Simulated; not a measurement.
# Sn2GeSe2: a trial structure relaxed

The task: take a trial cell of Sn2GeSe2 to zero force and stress.

Computed with an electronic-structure code (DFT PBE, scalar-relativistic, plane waves, PAW, unless a step's input says otherwise).

## (1) The system as given

The structure is tetragonal, space group P4/mmm (No. 123). The conventional cell has a = 4.422 Å, b = 4.422 Å, c = 7.641 Å, α = 90.00°, β = 90.00°, γ = 90.00°. Sn (site symmetry 4/mmm) is surrounded by 4 Se at 2.21 Å. Sn (site symmetry 4/mmm) is surrounded by 2 Ge at 3.82 Å. Around Ge (site symmetry 4/mmm) lie 4 Se at 2.21 Å. Se (site symmetry mmm) has 2 Sn at 2.21 Å and 2 Ge at 2.21 Å as nearest neighbours.

Coordinates:

```xyz
5
Lattice="4.4216 0.0000 0.0000 0.0000 4.4216 0.0000 0.0000 0.0000 7.6412" Properties=species:S:1:pos:R:3 pbc="T T T"
Sn    0.0000    0.0000    3.8206
Sn    2.2108    2.2108    0.0000
Ge    2.2108    2.2108    3.8206
Se    2.2108    0.0000    3.8206
Se    0.0000    2.2108    3.8206
```

A structure generator made this guess: random cell by space group and Wyckoff sites (P4/mmm, No. 123). The dimensions are guesses.

## (2) The guess as it stands, on a coarse mesh

Input file input.yaml:

```yaml
crystal:
  lattice:
    - [4.42161173, 0.0, 0.0]
    - [0.0, 4.42161173, 0.0]
    - [0.0, 0.0, 7.64120298]
  atoms:
    - { symbol: Sn, position: [0.0, 0.0, 0.5] }
    - { symbol: Sn, position: [0.5, 0.5, 0.0] }
    - { symbol: Ge, position: [0.5, 0.5, 0.5] }
    - { symbol: Se, position: [0.5, 0.0, 0.5] }
    - { symbol: Se, position: [0.0, 0.5, 0.5] }
basis:
  ecutwfc: 420
kpoints:
  mp_grid: { grid: [4, 4, 2] }
hamiltonian:
  xc: pbe
scf:
  occupations: { method: gaussian, width: 0.1 }
  lower_state_search: "off"
output:
  forces: true
  stress: true
  eigenvalues: true
```

Run with:

```
dft run input.yaml --threads 1 --pin off --max-ram 2560MiB --backend cpu --events-out ev --progress --plain --runs-dir out
```

Output, shortened:

```text
[...]
SCF converged after 9 iterations
Free energy (F): -27268.495224 eV
[...]
E sigma→0 (E₀):  -27268.482701 eV
Entropy (-TS):   -0.025046 eV (-5.009 meV/atom)
Fermi energy:    7.847499 eV
[...]
--- Forces (eV/Å), atoms counted from 1 ---
  atom   1  Sn     0.00000000     0.00000000     0.00000000
  atom   2  Sn     0.00000000    -0.00000000    -0.00000000
  atom   3  Ge     0.00000000    -0.00000000    -0.00000000
  atom   4  Se     0.00000000    -0.00000000    -0.00000000
  atom   5  Se     0.00000000    -0.00000000     0.00000000
[...]
--- Stress (GPa, compression-positive) ---
       59.114181       0.000000       0.000000
        0.000000      59.114181       0.000000
        0.000000       0.000000      -4.353830
  P = ⅓ Tr σ = 37.9582 GPa (379.582 kbar)
--- Band table (eV; the first three rows and the last of 12) ---
[...]
```

Run time: 2 s. Hardware: 1 thread of AMD EPYC 9R45 (Zen 5), shared host; peak memory 0.48 GiB.

The probe gives pressure 38.0 GPa, largest force 0.00 eV/Å, gap on this mesh none (metal). A guess like this is first relaxed loosely on the coarse mesh.

(Part 1 of 4 ends here.)
